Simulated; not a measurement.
**LaMg: a line through a two-coordinate scan**

Method: DFT PBE, scalar-relativistic, plane waves, PAW.

## (1) The system as given

It takes space group Pm-3m (No. 221, cubic). The conventional cell has a = 3.963 Å, b = 3.963 Å, c = 3.963 Å, α = 90.00°, β = 90.00°, γ = 90.00°. Around La (site symmetry m-3m) lie 8 Mg at 3.43 Å. Around Mg (site symmetry m-3m) lie 8 La at 3.43 Å.

As a file:

```cif
data_structure
_symmetry_space_group_name_H-M 'Pm-3m'
_symmetry_Int_Tables_number 221
_cell_length_a 3.9634
_cell_length_b 3.9634
_cell_length_c 3.9634
_cell_angle_alpha 90.000
_cell_angle_beta 90.000
_cell_angle_gamma 90.000
_cell_volume 62.26
loop_
_atom_site_label
_atom_site_type_symbol
_atom_site_symmetry_multiplicity
_atom_site_Wyckoff_symbol
_atom_site_fract_x
_atom_site_fract_y
_atom_site_fract_z
_atom_site_occupancy
La1 La 1 a 0.00000 0.00000 0.00000 1
Mg1 Mg 1 b 0.50000 0.50000 0.50000 1
```

It is the result of an earlier relaxation at this level (volume 31.13 Å³/atom; gap on the mesh: none (metal)).

## (2) Plan of the line

The energy is mapped over a normal mode and a strain (zone-centre modes of the cell shown) (x along [1 0 0], y along [0 1 0], z along [0 0 1] of the conventional cell).

The axes are (1) amplitude of mode 6 (195 cm⁻¹), largest displacement in the unstrained cell: 11 values from −0.173 Å; (2) equal normal strain along x and y: 7 values from −4.00 %.

Nothing else is relaxed (the pattern is fixed in fractional coordinates). Energies count from the relaxed high-symmetry cell. Points are written as (first, second).

The modes come from a phonon run on the reference cell, made beforehand.

The patterns, per unit of each coordinate (Å):

| atom | x1 | y1 | z1 |
| --- | --- | --- | --- |
| La1 | 0.000 | 0.000 | -0.175 |
| Mg2 | 0.000 | 0.000 | 1.000 |

## (3) The run at (−0.173 Å, −4.00 %)

input.yaml

```yaml
crystal:
  lattice:
    - [3.8049098932, 0.0, 0.0]
    - [0.0, 3.8049098932, 0.0]
    - [0.0, 0.0, 3.9634478054]
  atoms:
    - { symbol: La, position: [0.0, 0.0, 0.0076374651] }
    - { symbol: Mg, position: [0.5, 0.5, 0.4563511345] }
basis:
  ecutwfc: 420
kpoints:
  mp_grid: { grid: [12, 12, 12] }
hamiltonian:
  xc: pbe
scf:
  occupations: { method: gaussian, width: 0.15 }
output:
  forces: true
  stress: true
  eigenvalues: true
```

Launch:

```sh
dft run input.yaml --threads 2 --pin off --max-ram 5120MiB --backend cpu --events-out ev --progress --plain --runs-dir out
```

**Question.** How long does this run take on 2 threads of Arm Neoverse V2, shared host, and how much memory does it need?

About 6.2 s, with a peak of 0.47 GiB.
